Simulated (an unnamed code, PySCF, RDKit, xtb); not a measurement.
# AlSiN2HCl: a search for the lowest isomer, part 2 of 2

Given the formula AlSiN2HCl (odd number of electrons) and nothing else, which arrangement of the atoms is the most stable in the gas at 298.15 K, and what are its properties?

xtb, the unnamed code and PySCF; isolated molecules.

**11. c818b at MP2/def2-TZVPP**

Contents of input.yaml:

```yaml
crystal:
  periodic: [false, false, false]
  atoms:
    - {symbol: Al, position_ang: [-0.840788, -0.228228, -1.877995]}
    - {symbol: Cl, position_ang: [-1.529386, 0.850259, -3.552818]}
    - {symbol: N, position_ang: [-1.588394, 0.173023, -0.301853]}
    - {symbol: N, position_ang: [0.270100, -1.597141, -2.066459]}
    - {symbol: Si, position_ang: [1.250549, -2.823734, -2.250161]}
    - {symbol: H, position_ang: [-1.369979, 0.863860, 0.418865]}
basis:
  gaussian: {orbitals: def2-TZVPP}
magnetization: {spin_polarized: true, initial_magnetization: 1}
correlation: {method: mp2, frozen_orbitals: {"N": 1, H: 0, Cl: 5, Al: 5, Si: 5}}
```

The run is started by

```
dft run input.yaml --threads 2 --pin off --max-ram 4350MiB --events-out events.jsonl --progress --plain --runs-dir runs
```

Log (excerpt; [...] marks lines left out):

```text
Warning: RAYON_NUM_THREADS=2 ignored (pool sized by the plan → 2); use --threads N
Functional definition: HF
  name "HF"
[...]
1223 factors; integrals over basis functions are off by at most 8.1e-4 eV
[...]
mean field -29932.55908546 eV, -1100.0012573735 hartree, gradient 4.0e-6 eV, S^2 0.760802; 7 other end points of the search recorded, 0 dependent functions left out
17 core orbitals not correlated: weight in the atoms' cores, before any rotation towards them, 1.000 or more for the frozen orbitals, at most 0.000 for the correlated occupied ones
reference -29932.55908546 eV, -1100.0012573735 hartree; 13, 12 occupied and 172, 173 virtual orbitals, 1223 factors
second order -19.42435869 eV of doubles, -0.00000000 eV of singles
Total energy: -29951.98344415 eV, -1100.7150893890 hartree
```

Wall time 23 s (2 threads of Intel Xeon 6975P-C (Granite Rapids), shared host).

**12. c359a at CCSD(T)/def2-SVP**

Contents of input.yaml:

```yaml
crystal:
  periodic: [false, false, false]
  atoms:
    - symbol: Al
      position_ang: [-0.988259, 0.155181, -0.862763]
    - symbol: Cl
      position_ang: [-2.841299, -0.294106, -0.016996]
    - symbol: "N"
      position_ang: [0.009896, -0.359409, -2.297945]
    - symbol: "N"
      position_ang: [0.310947, 1.355417, -0.309719]
    - symbol: Si
      position_ang: [1.119464, 0.738828, -1.730880]
    - symbol: H
      position_ang: [0.572140, 2.046841, 0.384198]
basis:
  gaussian: {orbitals: def2-SVP}
magnetization: {spin_polarized: true, initial_magnetization: 1}
correlation: {method: ccsd_t, frozen_orbitals: {"N": 1, H: 0, Cl: 5, Al: 5, Si: 5}}
scf: {omitted_lower_state_checks: [cluster_reference]}
```

The run is started by

```
dft run input.yaml --threads 2 --pin off --max-ram 4350MiB --events-out events.jsonl --progress --plain --runs-dir runs
```

Log (excerpt; [...] marks lines left out):

```text
Warning: RAYON_NUM_THREADS=2 ignored (pool sized by the plan → 2); use --threads N
Functional definition: HF
  name "HF"
[...]
817 factors; integrals over basis functions are off by at most 5.9e-4 eV
[...]
mean field -29918.55409006 eV, -1099.4865832854 hartree, gradient 1.0e-5 eV, S^2 0.765086; 7 other end points of the search recorded, 0 dependent functions left out
17 core orbitals not correlated: weight in the atoms' cores, before any rotation towards them, 1.000 or more for the frozen orbitals, at most 0.000 for the correlated occupied ones
reference -29918.55409006 eV, -1099.4865832854 hartree; 13, 12 occupied and 57, 58 virtual orbitals, 817 factors
second order -16.05363913 eV of doubles, -0.00000000 eV of singles
cycle   1  -16.05288778 eV  change    7.5e-4 eV  update   1.3e-1
[...]
cycle  15  -16.70120784 eV  change    2.4e-5 eV  update   2.1e-5
perturbative correction -0.65998423 eV, -0.0242539730 hartree
Total energy: -29935.91528213 eV, -1100.1245953262 hartree
Checks for a lower state left out: cluster_reference
```

Wall time 12 s (2 threads of Intel Xeon 6975P-C (Granite Rapids), shared host).

**13. Putting it together**

Energies in kcal/mol from c359a; G adds the thermal terms to the CCSD(T)/def2-SVP + MP2/def2-TZVPP - MP2/def2-SVP energy. The columns left of the relaxed level are at the tight-binding geometries.

```
label                   SMILES     spin  GFN2-xTB  HF/STO-3G  r2SCAN-D4/def2-SVP  B3LYP-D3(BJ)/def2-SVP  HF/def2-SVP  MP2/def2-SVP  CCSD(T)/def2-SVP + MP2/def2-TZVPP - MP2/def2-SVP    G  share at equilibrium     T1
c359a  [Cl][Al]1[N][Si][NH]1 ‡  doublet       0.0        0.0                 0.0                    0.0          0.0           0.0                                               0.0  0.0                99.3 %  0.023
c818b   [NH][Al]([Cl])[N]=[Si]  doublet      20.0      -13.7                10.1                   -0.8        -20.1           3.8                                               6.3  2.9                 0.7 %  0.020
```

‡ marks the bonded skeleton alone, with all bonds drawn single: no Lewis structure was assigned that passes a check against the bond lengths.

Lowest found: c359a, `[Cl][Al]1[N][Si][NH]1` ‡, a doublet of point group Cs. Bond lengths: Al1–Cl2 2.086 Å, Al1–N3 1.822 Å, Al1–N4 1.853 Å, N3–Si5 1.661 Å, N4–Si5 1.747 Å, N4–H6 1.014 Å. Some angles: Cl2–Al1–N3 138.2°, Cl2–Al1–N4 129.9°, N3–Al1–N4 91.9°, Al1–N3–Si5 84.9°, Al1–N4–Si5 81.6°.

```xyz
6

Al   -0.9883    0.1552   -0.8628
Cl   -2.8413   -0.2941   -0.0170
N     0.0099   -0.3594   -2.2979
N     0.3109    1.3554   -0.3097
Si    1.1195    0.7388   -1.7309
H     0.5721    2.0468    0.3842
```

‡ marks the bonded skeleton alone, with all bonds drawn single: no Lewis structure was assigned that passes a check against the bond lengths.

**14. Density, orbitals and dipole (PBE0/def2-TZVPD)**

Contents of input.yaml:

```yaml
crystal:
  periodic: [false, false, false]
  atoms:
    - {symbol: Al, position_ang: [-0.988259, 0.155181, -0.862763]}
    - {symbol: Cl, position_ang: [-2.841299, -0.294106, -0.016996]}
    - {symbol: N, position_ang: [0.009896, -0.359409, -2.297945]}
    - {symbol: "N", position_ang: [0.310947, 1.355417, -0.309719]}
    - {symbol: Si, position_ang: [1.119464, 0.738828, -1.730880]}
    - {symbol: H, position_ang: [0.572140, 2.046841, 0.384198]}
basis:
  gaussian: {orbitals: def2-TZVPD}
magnetization: {spin_polarized: true, initial_magnetization: 1}
hamiltonian: {xc: {name: PBE0}}
output: {forces: true, orbitals: {seedname: orbitals}}
```

The run is started by

```
dft run input.yaml --threads 2 --pin off --max-ram 4350MiB --events-out events.jsonl --progress --plain --runs-dir runs
```

Log (excerpt; [...] marks lines left out):

```text
Warning: RAYON_NUM_THREADS=2 ignored (pool sized by the plan → 2); use --threads N
Functional definition: PBE0
  name "PBE0"
[...]
1307 factors; their error is unknown
[...]
mean field -29983.29014999 eV, -1101.8655896082 hartree, gradient 3.1e-5 eV, S^2 0.755326; 2 other end points of the search recorded, 0 dependent functions left out
[...]
reference -29983.29019438 eV, -1101.8655912393 hartree; 30, 29 occupied and 185, 186 virtual orbitals, 1307 factors
[...]
Atom 1 at    -2.841299    -0.294106    -0.016996 Å, force     0.194210     0.047114    -0.088575 eV/Å
Atom 2 at     0.009896    -0.359409    -2.297945 Å, force     0.273959     0.327457     0.212920 eV/Å
Atom 3 at     0.310947     1.355417    -0.309719 Å, force     0.312073    -0.080965    -0.345255 eV/Å
Atom 4 at     1.119464     0.738828    -1.730880 Å, force    -0.882865    -0.153021     0.482045 eV/Å
Atom 5 at     0.572140     2.046841     0.384198 Å, force    -0.103034    -0.240767    -0.232316 eV/Å
Dipole moment:     0.366920     0.518463     0.388587 e Å
```

Run time: 13 s. Hardware: 2 threads of Intel Xeon 6975P-C (Granite Rapids), shared host; peak memory 0.78 GiB.

**15. Frequencies after a tight-binding relaxation (GFN2-xTB)**

Contents of start.xyz:

```xyz
6
c359a
Al    -0.988259     0.155181    -0.862763
Cl    -2.841299    -0.294106    -0.016996
N      0.009896    -0.359409    -2.297945
N      0.310947     1.355417    -0.309719
Si     1.119464     0.738828    -1.730880
H      0.572140     2.046841     0.384198
```

The run is started by

```
xtb start.xyz --gfn 2 --ohess tight --uhf 1
```

Log (excerpt; [...] marks lines left out):

```text
[...]
         ::                     SUMMARY                     ::
         :::::::::::::::::::::::::::::::::::::::::::::::::::::
         :: total energy             -13.738709601840 Eh    ::
         :: gradient norm              0.000104430719 Eh/a0 ::
         :: HOMO-LUMO gap              2.651094896719 eV    ::
         ::.................................................::
         :: SCC energy               -13.830604698129 Eh    ::
         :: -> isotropic ES            0.062420941898 Eh    ::
         :: -> anisotropic ES          0.008797765916 Eh    ::
         :: -> anisotropic XC         -0.004186404849 Eh    ::
         :: -> dispersion             -0.004915934574 Eh    ::
         :: repulsion energy           0.091895096289 Eh    ::
         :: add. restraining           0.000000000000 Eh    ::
         :: total charge               0.000000000005 e     ::
         :::::::::::::::::::::::::::::::::::::::::::::::::::::
[...]
          | TOTAL ENERGY              -13.738709601955 Eh   |
          | TOTAL ENTHALPY            -13.710368308431 Eh   |
          | TOTAL FREE ENERGY         -13.747617954245 Eh   |
          | GRADIENT NORM               0.000103891056 Eh/α |
[...]
```

**16. Electronic excitations (TD-B3LYP/def2-SVPD)**

Contents of input.py:

```python
# [Cl][Al@-]12[N][Si]1=[NH+]2
from pyscf import gto, dft, tdscf

mol = gto.Mole()
mol.atom = [
    ('Al', (-0.988259, 0.155181, -0.862763)),
    ('Cl', (-2.841299, -0.294106, -0.016996)),
    ('N', (0.009896, -0.359409, -2.297945)),
    ('N', (0.310947, 1.355417, -0.309719)),
    ('Si', (1.119464, 0.738828, -1.730880)),
    ('H', (0.572140, 2.046841, 0.384198)),
]
mol.spin = 1
mol.charge = 0
mol.verbose = 3
mol.basis = 'def2-svpd'
mol.max_memory = 3100
mol.build()

myscf = dft.UKS(mol)
myscf.xc = 'b3lyp'
myscf = myscf.density_fit(auxbasis='def2-universal-jkfit')
myscf.max_cycle = 100
myscf.grids.level = 2
myscf.kernel()
if not myscf.converged:
    myscf = myscf.newton().run(myscf.mo_coeff, myscf.mo_occ)

energy = myscf.e_tot
print('E(%s) = %.9f' % ('B3LYP', energy))

td = tdscf.TDA(myscf)
td.nstates = 5
td.kernel()
td.analyze()
roots = td.e * 27.211386
osc = td.oscillator_strength()
print('state   eV      nm      f')
for i, (w, f) in enumerate(zip(roots, osc), 1):
    print('%3d %9.4f %8.1f %9.5f' % (i, w, 1239.842 / w, f))
```

The run is started by

```
OMP_NUM_THREADS=2 python input.py
```

Log:

```text
WARN: HOMO -0.231747431351116 >= LUMO -0.231747431351116

converged SCF energy = -1101.96055838635  <S^2> = 0.7537735  2S+1 = 2.0037699
E(B3LYP) = -1101.960558386
Excitation energies (eV)
[0.68934362 1.32765408 2.99955605 3.0555679  3.64400694]

** Excitation energies and oscillator strengths **
state   eV      nm      f
  1    0.6893   1798.6   0.00026
  2    1.3277    933.9   0.00054
  3    2.9996    413.3   0.00656
  4    3.0556    405.8   0.00418
  5    3.6440    340.2   0.00200
```

The roots found:

```
excited state  energy (eV)  strength
            1        0.689    0.0003
            2        1.328    0.0005
            3        3.000    0.0066
            4        3.056    0.0042
            5        3.644    0.0020
```

**17. The cation at the same geometry (PBE0/def2-TZVPD)**

Contents of input.yaml:

```yaml
crystal:
  periodic: [false, false, false]
  atoms:
    - {symbol: Al, position_ang: [-0.988259, 0.155181, -0.862763]}
    - {symbol: Cl, position_ang: [-2.841299, -0.294106, -0.016996]}
    - {symbol: "N", position_ang: [0.009896, -0.359409, -2.297945]}
    - {symbol: "N", position_ang: [0.310947, 1.355417, -0.309719]}
    - {symbol: Si, position_ang: [1.119464, 0.738828, -1.730880]}
    - {symbol: H, position_ang: [0.572140, 2.046841, 0.384198]}
basis:
  gaussian: {orbitals: def2-TZVPD}
total_charge: 1
hamiltonian: {xc: pbe0}
```

The run is started by

```
dft run input.yaml --threads 2 --pin off --max-ram 4350MiB --events-out events.jsonl --progress --plain --runs-dir runs
```

Log (excerpt; [...] marks lines left out):

```text
Warning: RAYON_NUM_THREADS=2 ignored (pool sized by the plan → 2); use --threads N
Functional definition: PBE0
  name "PBE0"
[...]
1307 factors; their error is unknown
[...]
mean field -29973.70718539 eV, -1101.5134221548 hartree, gradient 9.5e-6 eV, S^2 0.000000; 2 other end points of the search recorded, 0 dependent functions left out
reference -29973.70722738 eV, -1101.5134236979 hartree; 29, 29 occupied and 186, 186 virtual orbitals, 1307 factors
Total energy: -29973.70722738 eV, -1101.5134236979 hartree
```

Wall time 11 s (2 threads of Intel Xeon 6975P-C (Granite Rapids), shared host); peak memory 0.78 GiB.

Difference from the parent: 9.58 eV. Only this spin of the product was run; a higher spin can lie lower.

**18. The anion at the same geometry (PBE0/def2-TZVPD)**

Contents of input.yaml:

```yaml
crystal:
  periodic: [false, false, false]
  atoms:
    - {symbol: Al, position_ang: [-0.988259, 0.155181, -0.862763]}
    - {symbol: Cl, position_ang: [-2.841299, -0.294106, -0.016996]}
    - {symbol: N, position_ang: [0.009896, -0.359409, -2.297945]}
    - {symbol: "N", position_ang: [0.310947, 1.355417, -0.309719]}
    - {symbol: Si, position_ang: [1.119464, 0.738828, -1.730880]}
    - {symbol: H, position_ang: [0.572140, 2.046841, 0.384198]}
basis:
  gaussian: {orbitals: def2-TZVPD}
total_charge: -1
hamiltonian: {xc: {name: PBE0}}
scf: {lower_state_search: off}
```

The run is started by

```
dft run input.yaml --threads 2 --pin off --max-ram 4350MiB --events-out events.jsonl --progress --plain --runs-dir runs
```

Log (excerpt; [...] marks lines left out):

```text
Warning: RAYON_NUM_THREADS=2 ignored (pool sized by the plan → 2); use --threads N
Functional definition: PBE0
  name "PBE0"
[...]
1307 factors; their error is unknown
[...]
mean field -29985.87919720 eV, -1101.9607353381 hartree, gradient 6.5e-6 eV, S^2 0.000000; 0 other end points of the search recorded, 0 dependent functions left out
reference -29985.87923664 eV, -1101.9607367877 hartree; 30, 30 occupied and 185, 185 virtual orbitals, 1307 factors
Total energy: -29985.87923664 eV, -1101.9607367877 hartree
Checks for a lower state left out: stability, starts, cluster_reference, orbital_swaps, neighbouring_geometries, increment
```

Run time: 2.4 s. Hardware: 2 threads of Intel Xeon 6975P-C (Granite Rapids), shared host.

Parent less the species with the added electron: 2.59 eV.

**19. The quartet at the same geometry (PBE0/def2-TZVPD)**

Contents of input.yaml:

```yaml
crystal:
  periodic: [false, false, false]
  atoms:
    - {symbol: Al, position_ang: [-0.988259, 0.155181, -0.862763]}
    - {symbol: Cl, position_ang: [-2.841299, -0.294106, -0.016996]}
    - {symbol: N, position_ang: [0.009896, -0.359409, -2.297945]}
    - {symbol: N, position_ang: [0.310947, 1.355417, -0.309719]}
    - {symbol: Si, position_ang: [1.119464, 0.738828, -1.730880]}
    - {symbol: H, position_ang: [0.572140, 2.046841, 0.384198]}
basis:
  gaussian: {orbitals: def2-TZVPD}
hamiltonian: {xc: {name: PBE0}}
magnetization: {spin_polarized: true, initial_magnetization: 3}
```

The run is started by

```
dft run input.yaml --threads 2 --pin off --max-ram 4350MiB --events-out events.jsonl --progress --plain --runs-dir runs
```

Log (excerpt; [...] marks lines left out):

```text
Warning: RAYON_NUM_THREADS=2 ignored (pool sized by the plan → 2); use --threads N
Functional definition: PBE0
  name "PBE0"
[...]
1307 factors; their error is unknown
[...]
mean field -29980.14615160 eV, -1101.7500497983 hartree, gradient 3.0e-5 eV, S^2 3.765274; 2 other end points of the search recorded, 0 dependent functions left out
reference -29980.14619740 eV, -1101.7500514815 hartree; 31, 28 occupied and 184, 187 virtual orbitals, 1307 factors
Total energy: -29980.14619740 eV, -1101.7500514815 hartree
```

Run time: 10 s. Hardware: 2 threads of Intel Xeon 6975P-C (Granite Rapids), shared host; peak memory 0.79 GiB.

It lies 3.14 eV above the doublet.

**20. Stability of the SCF solution (PBE0/def2-SVP)**

Contents of mol.xyz:

```xyz
6
AlClHN2Si
Al    -0.988259     0.155181    -0.862763
Cl    -2.841299    -0.294106    -0.016996
N      0.009896    -0.359409    -2.297945
N      0.310947     1.355417    -0.309719
Si     1.119464     0.738828    -1.730880
H      0.572140     2.046841     0.384198
```

Contents of calc.py:

```python
from pyscf import gto, dft

mol = gto.M(
    atom='mol.xyz',
    basis='def2-svp',
    max_memory=3100,
    verbose=3,
    spin=1,
)

mf = dft.UKS(mol)
mf.xc = 'pbe0'
mf = mf.density_fit(auxbasis='def2-universal-jkfit')
mf.max_cycle = 100
mf.grids.level = 3
mf.kernel()
if not mf.converged:
    mf = mf.newton().run(mf.mo_coeff, mf.mo_occ)

e_tot = mf.e_tot
print(f'total energy: {e_tot:.8f} hartree')
mo_i, mo_e, stable_i, stable_e = mf.stability(internal=True, external=True, return_status=True)
print('stable: internal', stable_i, 'external', stable_e)
```

The run is started by

```
OMP_NUM_THREADS=2 python calc.py
```

Log:

```text
WARN: HOMO -0.232215576390173 >= LUMO -0.232215576390173

converged SCF energy = -1101.37575330063  <S^2> = 0.75479116  2S+1 = 2.0047854
total energy: -1101.37575330 hartree
<class 'pyscf.df.df_jk.DFUKS'> wavefunction is stable in the internal stability analysis
<class 'pyscf.df.df_jk.DFUKS'> wavefunction is stable in the real -> complex stability analysis
<class 'pyscf.df.df_jk.DFUKS'> wavefunction has an UHF/UKS -> GHF/GKS instability
stable: internal True external False
```

The stability test raises a flag; for an open shell a flag towards a general spinor solution can be the free rotation of the spin.

**21. Outcome**

This closing draws on all 2 parts.

```
                                                        quantity                                                                                 value
                                          lowest structure found                                                  [Cl][Al]1[N][Si][NH]1 ‡, doublet, Cs
                                                   next finalist                             [NH][Al]([Cl])[N]=[Si], doublet, 2.9 kcal/mol higher in G
                       share at equilibrium, among the finalists                                                                                99.3 %
                                                          funnel  236 starts, 81 minima at GFN2-xTB, 14 screening runs, 1 rescued, 3 relaxed, 2 ranked
harmonic wavenumbers, lowest and highest (B3LYP-D3(BJ)/def2-SVP)                                                                     107 and 3631 cm⁻¹
                             rotational constants, same geometry                                                         0.3097, 0.04818, 0.04169 cm⁻¹
                                 dipole moment (PBE0/def2-TZVPD)                                                                                3.58 D
            HOMO energy (highest over α and β) (PBE0/def2-TZVPD)                                                                              -7.03 eV
             LUMO energy (lowest over α and β) (PBE0/def2-TZVPD)                                                                              -4.25 eV
                          lowest excitation (TD-B3LYP/def2-SVPD)                                                                   0.69 eV (f = 0.000)
              vertical ionisation energy (to the singlet cation)                                                                               9.58 eV
                                      vertical electron affinity                                                                               2.59 eV
                                   vertical quartet less doublet                                                                              +3.14 eV
```

In words: The search ends on `[Cl][Al]1[N][Si][NH]1` ‡. The margin, 2.9 kcal/mol, is modest. r2SCAN-D4/def2-SVP and MP2/def2-SVP already put its bonding pattern lowest among the structures in one piece; GFN2-xTB favours the doublet N=[Si]=[N][Al][Cl] (c360b, not a finalist); HF/STO-3G favours the doublet [Cl][Al@@H-]1[N]2[Si]=[N+]21 (c570a, not a finalist); B3LYP-D3(BJ)/def2-SVP and HF/def2-SVP favour the doublet [NH][Al]([Cl])[N]=[Si]. The stability test raises a flag; for an open shell a flag towards a general spinor solution can be the free rotation of the spin. Lowest found is not proven lowest: the search is finite, and each finalist counts with one conformer. Patterns outside the rules of the enumeration were met only by chance.

‡ marks the bonded skeleton alone, with all bonds drawn single: no Lewis structure was assigned that passes a check against the bond lengths.
